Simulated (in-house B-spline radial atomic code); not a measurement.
# Lv²⁵⁺: excited configurations in jj coupling

How much energy does it take to promote electrons of Lv²⁵⁺ to other shells? Each configuration is solved by itself and compared with the reference.

Method: Dirac-Hartree-Fock, average of configuration, Fermi nucleus, basis-set limit. Code: in-house B-spline radial atomic code version 1.

## Step 1: The atom as given

- element: livermorium (Z = 116)
- charge: +25
- electrons: 91
- configuration: 1s2 2s2 2p6 3s2 3p6 3d10 4s2 4p6 4d10 4f14 5s2 5p6 5d10 5f-5 6s2 6p6
- Hamiltonian: Dirac-Coulomb
- nucleus: Fermi, rms radius 6.123 fm

In configurations, a minus sign after the shell means j = l − 1/2 and a plus sign j = l + 1/2; the count of electrons follows.

The configuration is taken from the isoelectronic series, and need not be the lowest at this charge.

Settings, as recorded:

```ini
Z = 116
electrons = 91.0
configuration = 1s2 2s2 2p6 3s2 3p6 3d10 4s2 4p6 4d10 4f14 5s2 5p6 5d10 5f-5 6s2 6p6
hamiltonian = dirac
method = hf
spin_polarised = False
nucleus = fermi
rms_radius = 6.122588435307758
mass_number = 293
atomic_mass = 293.204583
speed_of_light = 137.035999084
```

From the earlier run of the reference: total energy -51954.463999 hartree. Levels, eight at most:

| orbital | occupation | energy (eV) | <r> (bohr) |
| --- | --- | --- | --- |
| 5p1/2 | 2 | -1488.46 | 0.4227 |
| 5p3/2 | 4 | -1191.09 | 0.4987 |
| 5d3/2 | 4 | -1008.81 | 0.5169 |
| 5d5/2 | 6 | -953.11 | 0.5372 |
| 6s1/2 | 2 | -752.29 | 0.7615 |
| 5f5/2 | 5 | -736.38 | 0.5676 |
| 6p1/2 | 2 | -694.45 | 0.7806 |
| 6p3/2 | 4 | -592.01 | 0.9025 |

## Step 2: Run with 1s2 2s2 2p6 3s2 3p6 3d10 4s2 4p6 4d10 4f14 5s2 5p6 5d10 5f-4 6s2 6p6 8d+1

Changes to the settings of step 1:

```diff
@@ -2,3 +2,3 @@
 electrons = 91.0
-configuration = 1s2 2s2 2p6 3s2 3p6 3d10 4s2 4p6 4d10 4f14 5s2 5p6 5d10 5f-5 6s2 6p6
+configuration = 1s2 2s2 2p6 3s2 3p6 3d10 4s2 4p6 4d10 4f14 5s2 5p6 5d10 5f-4 6s2 6p6 8d+1
 hamiltonian = dirac
```

The program writes no log. Results of the run, from its result record (rounded, main fields):

```text
{
  "status": "converged",
  "scf [iteration, energy, orbital gradient]": [
    [1, -51849.1366472, 4.73],
    [2, -51929.1758948, 0.899],
    [3, -51935.0580916, 0.317],
    [4, -51935.6996638, 0.119],
    [5, -51935.7804214, 0.0317],
    [6, -51935.7885516, 0.0063],
    [7, -51935.7886988, 0.000148],
    [8, -51935.7886988, 7.92e-06],
    [9, -51935.7886988, 1.65e-07]
  ],
  "energy [hartree]": {"total": -51935.7886988, "kinetic": 77514.3557665, "nuclear": -144684.005468, "coulomb": 15926.4480613, "exact_exchange": -692.587059121},
  "breit [hartree]": {"gaunt": 102.338, "retardation": -10.19571, "frequency_dependence": -2.983545},
  "qed [hartree]": {"uehling": -40.74986, "wichmann_kroll": 2.616866},
  "recoil [hartree]": 0.04415699,
  "orbitals [hartree, bohr; first row names the columns]": [
    ["name", "occ", "eps", "<r>"],
    ["1s1/2", 2.0, -7820.4526, 0.0091519],
    ["2s1/2", 2.0, -1647.2657, 0.037479],
    ["2p1/2", 2.0, -1608.7631, 0.028701],
    ["2p3/2", 4.0, -1119.2179, 0.042829],
    ["3s1/2", 2.0, -468.35575, 0.099985],
    ["3p1/2", 2.0, -448.98011, 0.092029],
    ["3p3/2", 4.0, -328.96055, 0.11708],
    ["3d3/2", 4.0, -298.24491, 0.099723],
    ["3d5/2", 6.0, -278.74727, 0.10636],
    ["4s1/2", 2.0, -156.27415, 0.21437],
    ["4p1/2", 2.0, -146.55427, 0.20943],
    ["4p3/2", 4.0, -111.44896, 0.25348],
    ["4d3/2", 4.0, -96.223439, 0.24451],
    ["4d5/2", 6.0, -90.720969, 0.25579],
    ["4f5/2", 6.0, -70.943839, 0.23476],
    ["4f7/2", 8.0, -69.200599, 0.24017],
    ["5s1/2", 2.0, -60.201997, 0.41737],
    ["5p1/2", 2.0, -55.66276, 0.42169],
    ["5p3/2", 4.0, -44.704512, 0.49701],
    ["5d3/2", 4.0, -37.901614, 0.51455],
    ["5d5/2", 6.0, -35.93047, 0.53448],
    ["5f5/2", 4.0, -27.920776, 0.56297],
    ["6s1/2", 2.0, -28.345997, 0.75569],
    ["6p1/2", 2.0, -26.187513, 0.77418],
    ["6p3/2", 4.0, -22.345537, 0.89286],
    ["8d5/2", 1.0, -8.306893, 2.266]
  ],
  "sum_r [bohr^k]": {"-1": 1248.577, "1": 29.99591, "2": 20.69194},
  "energy_minus_base [hartree]": 18.6753004
}
```

Wall time 1.5 s (1 thread, shared host).

energy_minus_base is the energy less that of the reference run.

Radial density 4πr²n(r) and radial functions P(r) = rR(r):

```csv
r (bohr),4πr²n,5f5/2,8d5/2
0.00135,121.2,0.0000,0.0000
0.00213,167.4,0.0000,0.0001
0.00336,207.5,0.0000,0.0005
0.00531,221.2,0.0001,0.0018
0.00838,199.5,0.0006,0.0059
0.0132,180.7,0.0027,0.0183
0.0209,215.9,0.0122,0.0512
0.0330,232.4,0.0496,0.1192
0.0521,198.1,0.1733,0.2042
0.0823,242.7,0.4744,0.1784
0.130,174.1,0.8714,-0.1025
0.205,190.1,0.7275,-0.2717
0.324,93.26,-0.5192,0.2156
0.511,63.75,-1.5297,0.1880
0.808,25.22,-0.8976,-0.4937
1.28,2.951,-0.1273,0.5662
2.01,0.2487,-0.0025,-0.4910
3.18,0.2418,0.0000,-0.4917
5.02,9.012e-05,0.0000,-0.0095
7.93,1.415e-12,0.0000,0.0000
```

On the record's full grid the radial density has clear maxima near r = 0.0053, 0.026, 0.082, 0.20, 2.5 bohr.

## Step 3: Run with 1s2 2s2 2p6 3s2 3p6 3d10 4s2 4p6 4d10 4f14 5s2 5p6 5d-3 5d+6 5f-5 6s2 6p6 9s1

Settings, as recorded:

```ini
Z = 116
electrons = 91.0
configuration = 1s2 2s2 2p6 3s2 3p6 3d10 4s2 4p6 4d10 4f14 5s2 5p6 5d-3 5d+6 5f-5 6s2 6p6 9s1
hamiltonian = dirac
method = hf
spin_polarised = False
nucleus = fermi
rms_radius = 6.122588435307758
mass_number = 293
atomic_mass = 293.204583
speed_of_light = 137.035999084
```

Main fields:

```text
{
  "status": "converged",
  "scf [iteration, energy, orbital gradient]": [
    [1, -51836.9209976, 4.73],
    [2, -51918.3622225, 0.943],
    [3, -51924.4206622, 0.322],
    [4, -51925.0797278, 0.121],
    [5, -51925.1630857, 0.0343],
    [6, -51925.171352, 0.00633],
    [7, -51925.1714906, 0.00011],
    [8, -51925.1714906, 8.05e-06],
    [9, -51925.1714906, 1.64e-07]
  ],
  "energy [hartree]": {"total": -51925.1714906, "kinetic": 77503.0379937, "nuclear": -144647.469828, "coulomb": 15910.5875894, "exact_exchange": -691.327245401},
  "breit [hartree]": {"gaunt": 102.2962, "retardation": -10.18976, "frequency_dependence": -2.983451},
  "qed [hartree]": {"uehling": -40.75422, "wichmann_kroll": 2.61712},
  "recoil [hartree]": 0.04417456,
  "orbitals [hartree, bohr; first row names the columns]": [
    ["name", "occ", "eps", "<r>"],
    ["1s1/2", 2.0, -7820.7964, 0.0091519],
    ["2s1/2", 2.0, -1647.5783, 0.037478],
    ["2p1/2", 2.0, -1609.0771, 0.0287],
    ["2p3/2", 4.0, -1119.5228, 0.042827],
    ["3s1/2", 2.0, -468.55909, 0.099979],
    ["3p1/2", 2.0, -449.1944, 0.092024],
    ["3p3/2", 4.0, -329.15063, 0.11707],
    ["3d3/2", 4.0, -298.45202, 0.099726],
    ["3d5/2", 6.0, -278.94335, 0.10635],
    ["4s1/2", 2.0, -156.44191, 0.21436],
    ["4p1/2", 2.0, -146.70639, 0.20944],
    ["4p3/2", 4.0, -111.61694, 0.25345],
    ["4d3/2", 4.0, -96.361172, 0.24482],
    ["4d5/2", 6.0, -90.889233, 0.25575],
    ["4f5/2", 6.0, -71.123969, 0.23467],
    ["4f7/2", 8.0, -69.362404, 0.24014],
    ["5s1/2", 2.0, -60.306664, 0.41708],
    ["5p1/2", 2.0, -55.700639, 0.42125],
    ["5p3/2", 4.0, -44.800397, 0.49672],
    ["5d3/2", 3.0, -38.089159, 0.51385],
    ["5d5/2", 6.0, -36.035486, 0.53403],
    ["5f5/2", 5.0, -27.952223, 0.56274],
    ["6s1/2", 2.0, -28.42343, 0.75504],
    ["6p1/2", 2.0, -26.257855, 0.77381],
    ["6p3/2", 4.0, -22.411942, 0.89213],
    ["9s1/2", 1.0, -7.6830578, 2.5598]
  ],
  "sum_r [bohr^k]": {"-1": 1248.262, "1": 30.32449, "2": 22.28555},
  "energy_minus_base [hartree]": 29.2925087
}
```

Wall time 1.4 s (1 thread, shared host).

## Step 4: 1s2 2s2 2p6 3s2 3p6 3d10 4s2 4p6 4d10 4f14 5s2 5p6 5d10 5f-1 5f+4 6s2 6p-2 6p+3 7p-1

Settings, as recorded:

```ini
Z = 116
electrons = 91.0
configuration = 1s2 2s2 2p6 3s2 3p6 3d10 4s2 4p6 4d10 4f14 5s2 5p6 5d10 5f-1 5f+4 6s2 6p-2 6p+3 7p-1
hamiltonian = dirac
method = hf
spin_polarised = False
nucleus = fermi
rms_radius = 6.122588435307758
mass_number = 293
atomic_mass = 293.204583
speed_of_light = 137.035999084
```

Main fields:

```text
{
  "status": "converged",
  "scf [iteration, energy, orbital gradient]": [
    [1, -51858.9406515, 4.73],
    [2, -51938.3719064, 1.04],
    [3, -51945.2187591, 0.354],
    [4, -51945.9312538, 0.124],
    [5, -51946.0144327, 0.036],
    [6, -51946.0239372, 0.00656],
    [7, -51946.0241219, 0.00015],
    [8, -51946.024122, 7.22e-06],
    [9, -51946.024122, 2.57e-07]
  ],
  "energy [hartree]": {"total": -51946.024122, "kinetic": 77524.8959866, "nuclear": -144766.602122, "coulomb": 15987.3295167, "exact_exchange": -691.647503513},
  "breit [hartree]": {"gaunt": 102.2989, "retardation": -10.19206, "frequency_dependence": -2.977489},
  "qed [hartree]": {"uehling": -40.75242, "wichmann_kroll": 2.617055},
  "recoil [hartree]": 0.04412993,
  "orbitals [hartree, bohr; first row names the columns]": [
    ["name", "occ", "eps", "<r>"],
    ["1s1/2", 2.0, -7819.7537, 0.0091519],
    ["2s1/2", 2.0, -1646.5424, 0.037478],
    ["2p1/2", 2.0, -1608.0608, 0.0287],
    ["2p3/2", 4.0, -1118.4862, 0.042828],
    ["3s1/2", 2.0, -467.57547, 0.099985],
    ["3p1/2", 2.0, -448.16941, 0.09202],
    ["3p3/2", 4.0, -328.20766, 0.11709],
    ["3d3/2", 4.0, -297.37949, 0.099705],
    ["3d5/2", 6.0, -278.04173, 0.10637],
    ["4s1/2", 2.0, -155.51174, 0.21441],
    ["4p1/2", 2.0, -145.78075, 0.20947],
    ["4p3/2", 4.0, -110.70817, 0.25361],
    ["4d3/2", 4.0, -95.455467, 0.24452],
    ["4d5/2", 6.0, -89.999587, 0.25599],
    ["4f5/2", 6.0, -70.091996, 0.23501],
    ["4f7/2", 8.0, -68.538007, 0.2402],
    ["5s1/2", 2.0, -59.520421, 0.41801],
    ["5p1/2", 2.0, -54.861126, 0.42178],
    ["5p3/2", 4.0, -44.16222, 0.49911],
    ["5d3/2", 4.0, -36.985588, 0.51614],
    ["5d5/2", 6.0, -35.574868, 0.53601],
    ["5f5/2", 1.0, -27.248395, 0.56648],
    ["5f7/2", 4.0, -26.893273, 0.57556],
    ["6s1/2", 2.0, -27.813563, 0.75802],
    ["6p1/2", 2.0, -25.677146, 0.77866],
    ["6p3/2", 3.0, -21.951454, 0.89796],
    ["7p1/2", 1.0, -15.040691, 1.2936]
  ],
  "sum_r [bohr^k]": {"-1": 1249.289, "1": 28.8054, "2": 16.46387},
  "energy_minus_base [hartree]": 8.43987732
}
```

Run time: 1.4 s. Hardware: 1 thread, shared host.

## Step 5: 1s2 2s2 2p6 3s2 3p6 3d10 4s2 4p6 4d10 4f14 5s2 5p6 5d-3 5d+6 5f-4 5f+1 6s2 6p6 8f+1

Settings, as recorded:

```ini
Z = 116
electrons = 91.0
configuration = 1s2 2s2 2p6 3s2 3p6 3d10 4s2 4p6 4d10 4f14 5s2 5p6 5d-3 5d+6 5f-4 5f+1 6s2 6p6 8f+1
hamiltonian = dirac
method = hf
spin_polarised = False
nucleus = fermi
rms_radius = 6.122588435307758
mass_number = 293
atomic_mass = 293.204583
speed_of_light = 137.035999084
```

Main fields:

```text
{
  "status": "converged",
  "scf [iteration, energy, orbital gradient]": [
    [1, -51836.1020108, 4.73],
    [2, -51917.4857476, 0.902],
    [3, -51923.5792674, 0.321],
    [4, -51924.2289186, 0.12],
    [5, -51924.3097626, 0.0341],
    [6, -51924.3187322, 0.0109],
    [7, -51924.3189509, 0.00232],
    [8, -51924.3189517, 0.00195],
    [9, -51924.3189521, 0.000887],
    [10, -51924.3189522, 1.67e-05],
    [11, -51924.3189522, 4.53e-06],
    [12, -51924.3189522, 1.72e-07]
  ],
  "energy [hartree]": {"total": -51924.3189521, "kinetic": 77499.1369508, "nuclear": -144643.294174, "coulomb": 15909.8629882, "exact_exchange": -690.024716732},
  "breit [hartree]": {"gaunt": 102.28, "retardation": -10.18925, "frequency_dependence": -2.983856},
  "qed [hartree]": {"uehling": -40.7511, "wichmann_kroll": 2.616943},
  "recoil [hartree]": 0.04416903,
  "orbitals [hartree, bohr; first row names the columns]": [
    ["name", "occ", "eps", "<r>"],
    ["1s1/2", 2.0, -7820.8123, 0.0091519],
    ["2s1/2", 2.0, -1647.5835, 0.037478],
    ["2p1/2", 2.0, -1609.0856, 0.0287],
    ["2p3/2", 4.0, -1119.5288, 0.042826],
    ["3s1/2", 2.0, -468.554, 0.099978],
    ["3p1/2", 2.0, -449.17782, 0.092022],
    ["3p3/2", 4.0, -329.15492, 0.11707],
    ["3d3/2", 4.0, -298.41921, 0.09972],
    ["3d5/2", 6.0, -278.96101, 0.10635],
    ["4s1/2", 2.0, -156.43251, 0.21436],
    ["4p1/2", 2.0, -146.69157, 0.20945],
    ["4p3/2", 4.0, -111.61173, 0.25346],
    ["4d3/2", 4.0, -96.345192, 0.2448],
    ["4d5/2", 6.0, -90.888221, 0.25578],
    ["4f5/2", 6.0, -71.083278, 0.23471],
    ["4f7/2", 8.0, -69.379338, 0.24011],
    ["5s1/2", 2.0, -60.295397, 0.41709],
    ["5p1/2", 2.0, -55.646824, 0.4211],
    ["5p3/2", 4.0, -44.814964, 0.49671],
    ["5d3/2", 3.0, -37.979271, 0.51382],
    ["5d5/2", 6.0, -36.090175, 0.53394],
    ["5f5/2", 4.0, -27.914597, 0.56279],
    ["5f7/2", 1.0, -27.425289, 0.57476],
    ["6s1/2", 2.0, -28.40828, 0.75518],
    ["6p1/2", 2.0, -26.228088, 0.77417],
    ["6p3/2", 4.0, -22.40398, 0.89195],
    ["8f7/2", 1.0, -7.3411262, 2.4895]
  ],
  "sum_r [bohr^k]": {"-1": 1248.226, "1": 30.26594, "2": 21.9926},
  "energy_minus_base [hartree]": 30.1450471
}
```

It took 1.8 s on 1 thread, shared host.

## Step 6: All configurations in order

| net move | configuration | energy above the reference (eV) | largest <r> (bohr) |
| --- | --- | --- | --- |
| 4×5f5/2, 6p3/2 → 4×5f7/2, 7p1/2 | 1s2 2s2 2p6 3s2 3p6 3d10 4s2 4p6 4d10 4f14 5s2 5p6 5d10 5f-1 5f+4 6s2 6p-2 6p+3 7p-1 | 229.66 | 1.29 |
| 5f5/2 → 8d5/2 | 1s2 2s2 2p6 3s2 3p6 3d10 4s2 4p6 4d10 4f14 5s2 5p6 5d10 5f-4 6s2 6p6 8d+1 | 508.18 | 2.27 |
| 5d3/2 → 9s | 1s2 2s2 2p6 3s2 3p6 3d10 4s2 4p6 4d10 4f14 5s2 5p6 5d-3 5d+6 5f-5 6s2 6p6 9s1 | 797.09 | 2.56 |
| 5d3/2, 5f5/2 → 5f7/2, 8f7/2 | 1s2 2s2 2p6 3s2 3p6 3d10 4s2 4p6 4d10 4f14 5s2 5p6 5d-3 5d+6 5f-4 5f+1 6s2 6p6 8f+1 | 820.29 | 2.49 |

At the bottom stands 4×5f5/2, 6p3/2 → 4×5f7/2, 7p1/2 (229.66 eV), at the top 5d3/2, 5f5/2 → 5f7/2, 8f7/2 (820.29 eV). Koopmans' estimate of the ionisation threshold is 592.01 eV; 2 configurations exceed it by over 2 % and could autoionise. Two partly filled shells share a symmetry and can mix in the average, which may lower the energy, for: 5d3/2, 5f5/2 → 5f7/2, 8f7/2. These are averages over configurations, without correlation, not spectroscopic levels.
